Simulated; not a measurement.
**BiH₂I with the probe HF: a probe moved round a molecule**

A grid of calculations on BiH₂I with the probe HF, to see where the energy is lowest and how it rises around there.

The runs use an electronic-structure code; RKS PBE0-D4/def2-SVPD.

### Step 1. The system as given

4 atoms, charge 0, spin multiplicity 1.

Atoms are counted from 1 here; the program's logs count them from 0.

Bond lengths: Bi1–H2 1.782 Å, Bi1–H3 1.783 Å, Bi1–I4 2.765 Å. Angles: H2–Bi1–H3 88.3°, H2–Bi1–I4 90.6°, H3–Bi1–I4 90.6°.

As a file:

```xyz
4
BiH2I
Bi    0.10508    0.19310    0.90857
H     1.54700    0.16396   -0.13840
H    -0.58183    1.44133   -0.16306
I    -1.07024   -1.79839   -0.60711
```

### Step 2. Relaxing the molecule

File input.yaml:

```yaml
crystal:
  periodic: [false, false, false]
  atoms:
    - { symbol: Bi, position_ang: [0.10508, 0.1931, 0.90857] }
    - { symbol: H, position_ang: [1.547, 0.16396, -0.1384] }
    - { symbol: H, position_ang: [-0.58183, 1.44133, -0.16306] }
    - { symbol: I, position_ang: [-1.07024, -1.79839, -0.60711] }
basis:
  gaussian: { orbitals: def2-SVPD }
hamiltonian:
  xc: pbe0
  dispersion: d4
output:
  forces: true
relax:
  f_tol: 0.003
  max_steps: 120
```

Run with:

```bash
$ dft run input.yaml --threads 1 --pin off --max-ram 2560MiB --backend cpu --events-out ev --progress --plain --runs-dir out
```

Output, cut to the lines that bear on the results:

```text
Warning: RAYON_NUM_THREADS=1 ignored (pool sized by the plan → 1); use --threads N
[...]
Functional definition: PBE0
[...]
1117 factors; integrals over basis functions are off by at most 2.4e-4 eV
[...]
mean field -13974.74351574 eV, -513.5623517822 hartree, gradient 4.0e-5 eV, S^2 0.000000; 0 other end points of the search recorded, 0 dependent functions left out
[...]
reference -13974.74355425 eV, -513.5623531973 hartree; 25, 25 occupied and 58, 58 virtual orbitals, 1117 factors
relax step   1: F+E_penalty+E_count = -13974.82717039 eV  Δ(F+E_penalty+E_count) = +0.000e0 eV  max|allowed force component| = 5.818e-1 eV/Å  Δτ_max = 0.0000 Å  (23 SCF iters, accepted)
[...]
relax step   5: F+E_penalty+E_count = -13974.86504654 eV  Δ(F+E_penalty+E_count) = -6.002e-5 eV  max|allowed force component| = 5.263e-3 eV/Å  Δτ_max = 0.0040 Å  (23 SCF iters, accepted)
[...]
relax step   6: F+E_penalty+E_count = -13974.86504867 eV  Δ(F+E_penalty+E_count) = -2.126e-6 eV  max|allowed force component| = 3.319e-4 eV/Å  Δτ_max = 0.0005 Å  (19 SCF iters, accepted)
1117 factors; integrals over basis functions are off by at most 2.5e-4 eV
mean field -13974.78257233 eV, -513.5637870853 hartree, gradient 1.5e-5 eV, S^2 0.000000; 1 other end points of the search recorded, 0 dependent functions left out
[...]
reference -13974.78261106 eV, -513.5637885087 hartree; 25, 25 occupied and 58, 58 virtual orbitals, 1117 factors
Total energy: -13974.86508740 eV, -513.5668194582 hartree
Atom 0 at     0.104725     0.192040     0.888773 Å, force     0.000202     0.000332    -0.000251 eV/Å
Atom 1 at     1.591334     0.191972    -0.123582 Å, force    -0.000211    -0.000022     0.000167 eV/Å
Atom 2 at    -0.578498     1.492521    -0.148928 Å, force     0.000077    -0.000196     0.000170 eV/Å
Atom 3 at    -1.117551    -1.876533    -0.616264 Å, force    -0.000067    -0.000114    -0.000085 eV/Å
Dipole moment:     0.227104     0.387410     0.436706 e Å
```

It took 16 s on 1 thread of Intel Xeon 6975P-C (Granite Rapids), shared host; peak memory 0.2 GiB.

Step by step:

```csv
step,energy from step 1 (eV),largest force component (eV/Å)
1,0.0000,0.5818
2,-0.0181,0.3286
3,-0.0369,0.0920
4,-0.0378,0.0232
5,-0.0379,0.0053
6,-0.0379,0.0003
```

Bond lengths before and after, largest changes first:

```csv
bond,before (Å),after (Å),change (Å)
Bi1–I4,2.765,2.835,+0.070
Bi1–H2,1.782,1.799,+0.016
Bi1–H3,1.783,1.799,+0.016
```

### Step 3. Reference: HF by itself

File input.yaml:

```yaml
crystal:
  periodic: [false, false, false]
  atoms:
    - { symbol: F, position_ang: [0.0, 0.0, 0.0] }
    - { symbol: H, position_ang: [0.0, 0.0, 1.01] }
basis:
  gaussian: { orbitals: def2-SVPD }
hamiltonian:
  xc: pbe0
  dispersion: d4
output:
  forces: true
relax:
  f_tol: 0.003
  max_steps: 120
```

Run with:

```bash
$ dft run input.yaml --threads 1 --pin off --max-ram 2560MiB --backend cpu --events-out ev --progress --plain --runs-dir out
```

Output, cut to the lines that bear on the results:

```text
Warning: RAYON_NUM_THREADS=1 ignored (pool sized by the plan → 1); use --threads N
[...]
[... 1 set-up line as earlier in the session ...]
[...]
249 factors; their error is unknown
[...]
mean field -2728.52714405 eV, -100.2715230817 hartree, gradient 5.0e-5 eV, S^2 0.000000; 0 other end points of the search recorded, 0 dependent functions left out
[...]
reference -2728.52716450 eV, -100.2715238334 hartree; 5, 5 occupied and 26, 26 virtual orbitals, 249 factors
relax step   1: F+E_penalty+E_count = -2728.52868698 eV  Δ(F+E_penalty+E_count) = +0.000e0 eV  max|allowed force component| = 3.953e0 eV/Å  Δτ_max = 0.0000 Å  (20 SCF iters, accepted)
[...]
relax step   4: F+E_penalty+E_count = -2728.72623811 eV  Δ(F+E_penalty+E_count) = -1.187e-3 eV  max|allowed force component| = 6.236e-2 eV/Å  Δτ_max = 0.0037 Å  (26 SCF iters, accepted)
[...]
relax step   5: F+E_penalty+E_count = -2728.72627036 eV  Δ(F+E_penalty+E_count) = -3.225e-5 eV  max|allowed force component| = 5.113e-4 eV/Å  Δτ_max = 0.0005 Å  (26 SCF iters, accepted)
249 factors; their error is unknown
mean field -2728.72475702 eV, -100.2787852245 hartree, gradient 6.8e-6 eV, S^2 0.000000; 1 other end points of the search recorded, 0 dependent functions left out
[...]
reference -2728.72477746 eV, -100.2787859755 hartree; 5, 5 occupied and 26, 26 virtual orbitals, 249 factors
Total energy: -2728.72629080 eV, -100.2788415896 hartree
Atom 0 at    -0.000000    -0.000000     0.044906 Å, force    -0.000000    -0.000000    -0.000511 eV/Å
Atom 1 at     0.000000     0.000000     0.965094 Å, force     0.000000     0.000000     0.000511 eV/Å
Dipole moment:    -0.000000    -0.000000     0.382150 e Å
```

Run time: 0.61 s. Hardware: 1 thread of Intel Xeon 6975P-C (Granite Rapids), shared host; peak memory 0.097 GiB.

Relaxation path:

```csv
step,energy from step 1 (eV),largest force component (eV/Å)
1,0.0000,3.9525
2,-0.1823,1.2855
3,-0.1964,0.3905
4,-0.1976,0.0624
5,-0.1976,0.0005
```

The bond:

```csv
bond,before (Å),after (Å),change (Å)
F1–H2,1.010,0.920,-0.090
```

### Step 4. Setting up the map

The probe is moved over a plane parallel to the molecule's main plane, 2.64 Å above it (x and y are the axes of that plane, centred on the molecule).

First coordinate, x of the probe's F atom: 15 values from −3.71 Å. Second coordinate, y of the probe's F atom: 11 values from −2.65 Å.

Nothing else is relaxed (molecule and probe rigid, the probe upright with F nearest the plane). Energies count from molecule and probe far apart, each relaxed in its own basis (no counterpoise correction). Points are written as (first, second).

The probe HF moves over a plane: parallel to the molecule's main plane, 2.64 Å above it. The molecule is turned into the frame of its main axes, as the inputs below show.

Of the runs on the grid, 2 are shown in the steps below; the others differ only in the two coordinates.

### Step 5. Point (−3.18 Å, −2.12 Å)

File input.yaml:

```yaml
crystal:
  periodic: [false, false, false]
  atoms:
    - { symbol: Bi, position_ang: [-0.403331, 0.0, -0.821637] }
    - { symbol: H, position_ang: [-0.930995, -1.264935, 0.342999] }
    - { symbol: H, position_ang: [-0.930997, 1.264935, 0.342999] }
    - { symbol: I, position_ang: [2.265323, 1.0e-06, 0.13564] }
    - { symbol: F, position_ang: [-3.18, -2.12, 2.64] }
    - { symbol: H, position_ang: [-3.18, -2.12, 3.560188] }
basis:
  gaussian: { orbitals: def2-SVPD }
hamiltonian:
  xc: pbe0
  dispersion: d4
output:
  forces: true
```

Run with:

```bash
$ dft run input.yaml --threads 1 --pin off --max-ram 2560MiB --backend cpu --events-out ev --progress --plain --runs-dir out
```

Output, cut to the lines that bear on the results:

```text
Warning: RAYON_NUM_THREADS=1 ignored (pool sized by the plan → 1); use --threads N
[...]
[... 1 set-up line as earlier in the session ...]
[...]
1307 factors; integrals over basis functions are off by at most 1.1e-3 eV
[...]
mean field -16703.52913378 eV, -613.8433736078 hartree, gradient 4.4e-5 eV, S^2 0.000000; 0 other end points of the search recorded, 0 dependent functions left out
[...]
reference -16703.52918111 eV, -613.8433753472 hartree; 30, 30 occupied and 84, 84 virtual orbitals, 1307 factors
Total energy: -16703.61889704 eV, -613.8466723466 hartree
Atom 0 at    -0.403331     0.000000    -0.821637 Å, force    -0.046099    -0.029232     0.026013 eV/Å
Atom 1 at    -0.930995    -1.264935     0.342999 Å, force     0.011089     0.017037    -0.012836 eV/Å
Atom 2 at    -0.930997     1.264935     0.342999 Å, force     0.004663     0.002087    -0.002209 eV/Å
Atom 3 at     2.265323     0.000001     0.135640 Å, force     0.022559     0.002483     0.007699 eV/Å
Atom 4 at    -3.180000    -2.120000     2.640000 Å, force    -0.006797     0.005480    -0.031184 eV/Å
Atom 5 at    -3.180000    -2.120000     3.560188 Å, force     0.014584     0.002145     0.012516 eV/Å
Dipole moment:    -0.571515    -0.022946     0.063408 e Å
```

It took 3.5 s on 1 thread of Intel Xeon 6975P-C (Granite Rapids), shared host; peak memory 0.27 GiB.

On the map this point reads −0.6 kcal/mol.

### Step 6. The run at (−2.65 Å, 0.00 Å)

Changes to input.yaml since step 5:

```diff
@@ -7,4 +7,4 @@
     - { symbol: I, position_ang: [2.265323, 1.0e-06, 0.13564] }
-    - { symbol: F, position_ang: [-3.18, -2.12, 2.64] }
-    - { symbol: H, position_ang: [-3.18, -2.12, 3.560188] }
+    - { symbol: F, position_ang: [-2.65, 0.0, 2.64] }
+    - { symbol: H, position_ang: [-2.65, 0.0, 3.560188] }
 basis:
```

Run with:

```bash
$ dft run input.yaml --threads 1 --pin off --max-ram 2560MiB --backend cpu --events-out ev --progress --plain --runs-dir out
```

Output, cut to the lines that bear on the results:

```text
Warning: RAYON_NUM_THREADS=1 ignored (pool sized by the plan → 1); use --threads N
[...]
[... 1 set-up line as earlier in the session ...]
[...]
1307 factors; integrals over basis functions are off by at most 1.1e-3 eV
[...]
mean field -16703.53259938 eV, -613.8435009663 hartree, gradient 4.6e-5 eV, S^2 0.000000; 0 other end points of the search recorded, 0 dependent functions left out
[...]
reference -16703.53264416 eV, -613.8435026117 hartree; 30, 30 occupied and 84, 84 virtual orbitals, 1307 factors
Total energy: -16703.63035894 eV, -613.8470935639 hartree
Atom 0 at    -0.403331     0.000000    -0.821637 Å, force    -0.073828    -0.000000     0.052819 eV/Å
Atom 1 at    -0.930995    -1.264935     0.342999 Å, force     0.021915     0.018799    -0.024439 eV/Å
Atom 2 at    -0.930997     1.264935     0.342999 Å, force     0.021915    -0.018799    -0.024439 eV/Å
Atom 3 at     2.265323     0.000001     0.135640 Å, force     0.033316     0.000000     0.010974 eV/Å
Atom 4 at    -2.650000     0.000000     2.640000 Å, force    -0.021934    -0.000000    -0.032648 eV/Å
Atom 5 at    -2.650000     0.000000     3.560188 Å, force     0.018617     0.000000     0.017732 eV/Å
Dipole moment:    -0.593946    -0.000000     0.083592 e Å
```

Run time: 3.6 s. Hardware: 1 thread of Intel Xeon 6975P-C (Granite Rapids), shared host; peak memory 0.28 GiB.

On the map this point reads −0.9 kcal/mol.

### Step 7. Energy over the grid

90 points were computed, 75 more follow by symmetry. Energies in kcal/mol, from molecule and probe far apart, each relaxed in its own basis (no counterpoise correction):

```
y of the probe's F atom (Å) ↓, x of the probe's F atom (Å) →  −3.71  −3.18  −2.65  −2.12  −1.59  −1.06  −0.53  0.00  0.53  1.06  1.59  2.12  2.65  3.18  3.71
                                                        2.65   −0.4   −0.5   −0.6   −0.6   −0.6   −0.6   −0.5  −0.5  −0.4  −0.2   0.1   0.2   0.2   0.1   0.0
                                                        2.12   −0.5   −0.6   −0.7   −0.7   −0.6   −0.5   −0.4  −0.4  −0.2   0.2   0.7   1.1   0.9   0.5   0.1
                                                        1.59   −0.6   −0.7   −0.8   −0.7   −0.5   −0.2   −0.2  −0.1   0.3   1.3   2.6   3.3   2.9   1.6   0.5
                                                        1.06   −0.7   −0.8   −0.8   −0.7   −0.3    0.0    0.1   0.2   1.1   3.2   6.0   7.6   6.6   3.8   1.3
                                                        0.53   −0.7   −0.8   −0.9   −0.7   −0.4   −0.1    0.1   0.5   2.0   5.4  10.0  12.7  11.1   6.4   2.3
                                                        0.00   −0.7   −0.9   −0.9   −0.7   −0.4   −0.1    0.1   0.6   2.4   6.5  11.9  15.2  13.2   7.7   2.8
                                                       −0.53   −0.7   −0.8   −0.9   −0.7   −0.4   −0.1    0.1   0.5   2.0   5.4  10.0  12.7  11.1   6.4   2.3
                                                       −1.06   −0.7   −0.8   −0.8   −0.7   −0.3    0.0    0.1   0.2   1.1   3.2   6.0   7.6   6.6   3.8   1.3
                                                       −1.59   −0.6   −0.7   −0.8   −0.7   −0.5   −0.2   −0.2  −0.1   0.3   1.3   2.6   3.3   2.9   1.6   0.5
                                                       −2.12   −0.5   −0.6   −0.7   −0.7   −0.6   −0.5   −0.4  −0.4  −0.2   0.2   0.7   1.1   0.9   0.5   0.1
                                                       −2.65   −0.4   −0.5   −0.6   −0.6   −0.6   −0.6   −0.5  −0.5  −0.4  −0.2   0.1   0.2   0.2   0.1   0.0
```

The dipole moment (D) at each point:

```tsv
y of the probe's F atom (Å) ↓, x of the probe's F atom (Å) →	−3.71	−3.18	−2.65	−2.12	−1.59	−1.06	−0.53	0.00	0.53	1.06	1.59	2.12	2.65	3.18	3.71
2.65	2.71	2.73	2.76	2.78	2.78	2.77	2.73	2.67	2.62	2.56	2.51	2.46	2.41	2.39	2.38
2.12	2.73	2.76	2.80	2.83	2.85	2.83	2.78	2.71	2.64	2.57	2.50	2.43	2.37	2.32	2.31
1.59	2.75	2.79	2.84	2.88	2.90	2.88	2.83	2.75	2.67	2.60	2.51	2.41	2.31	2.24	2.22
1.06	2.77	2.81	2.87	2.91	2.93	2.92	2.86	2.79	2.71	2.63	2.54	2.41	2.27	2.16	2.13
0.53	2.78	2.83	2.88	2.92	2.94	2.93	2.88	2.81	2.74	2.67	2.58	2.43	2.25	2.11	2.06
0.00	2.78	2.83	2.88	2.92	2.95	2.93	2.88	2.81	2.75	2.69	2.59	2.44	2.25	2.09	2.03
−0.53	2.78	2.83	2.88	2.92	2.94	2.93	2.88	2.81	2.74	2.67	2.58	2.43	2.25	2.11	2.06
−1.06	2.77	2.81	2.87	2.91	2.93	2.92	2.86	2.79	2.71	2.63	2.54	2.41	2.27	2.16	2.13
−1.59	2.75	2.79	2.84	2.88	2.90	2.88	2.83	2.75	2.67	2.60	2.51	2.41	2.31	2.24	2.22
−2.12	2.73	2.76	2.80	2.83	2.85	2.83	2.78	2.71	2.64	2.57	2.50	2.43	2.37	2.32	2.31
−2.65	2.71	2.73	2.76	2.78	2.78	2.77	2.73	2.67	2.62	2.56	2.51	2.46	2.41	2.39	2.38
```

The largest force on an atom (eV/Å) at each point:

```tsv
y of the probe's F atom (Å) ↓, x of the probe's F atom (Å) →	−3.71	−3.18	−2.65	−2.12	−1.59	−1.06	−0.53	0.00	0.53	1.06	1.59	2.12	2.65	3.18	3.71
2.65	0.04	0.05	0.06	0.06	0.06	0.06	0.06	0.05	0.05	0.05	0.05	0.06	0.06	0.05	0.04
2.12	0.05	0.06	0.07	0.07	0.09	0.11	0.10	0.07	0.07	0.10	0.17	0.20	0.17	0.12	0.07
1.59	0.06	0.07	0.08	0.08	0.13	0.17	0.15	0.11	0.14	0.27	0.44	0.53	0.46	0.30	0.14
1.06	0.07	0.08	0.08	0.09	0.15	0.19	0.17	0.16	0.25	0.55	0.93	1.14	1.00	0.62	0.28
0.53	0.07	0.08	0.09	0.09	0.12	0.15	0.16	0.20	0.38	0.87	1.50	1.86	1.62	1.00	0.44
0.00	0.07	0.08	0.09	0.09	0.08	0.13	0.16	0.21	0.44	1.02	1.77	2.21	1.92	1.17	0.51
−0.53	0.07	0.08	0.09	0.09	0.12	0.15	0.16	0.20	0.38	0.87	1.50	1.86	1.62	1.00	0.44
−1.06	0.07	0.08	0.08	0.09	0.15	0.19	0.17	0.16	0.25	0.55	0.93	1.14	1.00	0.62	0.28
−1.59	0.06	0.07	0.08	0.08	0.13	0.17	0.15	0.11	0.14	0.27	0.44	0.53	0.46	0.30	0.14
−2.12	0.05	0.06	0.07	0.07	0.09	0.11	0.10	0.07	0.07	0.10	0.17	0.20	0.17	0.12	0.07
−2.65	0.04	0.05	0.06	0.06	0.06	0.06	0.06	0.05	0.05	0.05	0.05	0.06	0.06	0.05	0.04
```

### Step 8. What came out

| quantity | value |
| --- | --- |
| lowest point | (−2.65 Å, 0.00 Å), −0.9 kcal/mol |
| highest computed point | (2.12 Å, 0.00 Å), 16.1 kcal/mol above the lowest |
| dipole moment (D) | 2.03 at (3.71 Å, 0.00 Å) to 2.95 at (−1.59 Å, 0.00 Å); 2.88 at the lowest point |
| largest force on an atom (eV/Å) | 0.04 at (3.71 Å, −2.65 Å) to 2.21 at (2.12 Å, 0.00 Å); 0.09 at the lowest point |
| time for the whole task | 5.9 min on 1 thread, shared host |

**Reading.** The lowest computed point is at (−2.65 Å, 0.00 Å), −0.9 kcal/mol from molecule and probe far apart, each relaxed in its own basis (no counterpoise correction). The grid is coarse, so the true minimum lies between grid points and may sit elsewhere than the lowest one. No other kind of well shows on this grid. The highest computed point, (2.12 Å, 0.00 Å), lies 16.1 kcal/mol above the lowest. Near the minimum the curvatures are about 0.0091 and 0.029 eV/Å² along the soft and the stiff direction. Without a counterpoise correction the wells come out somewhat too deep.
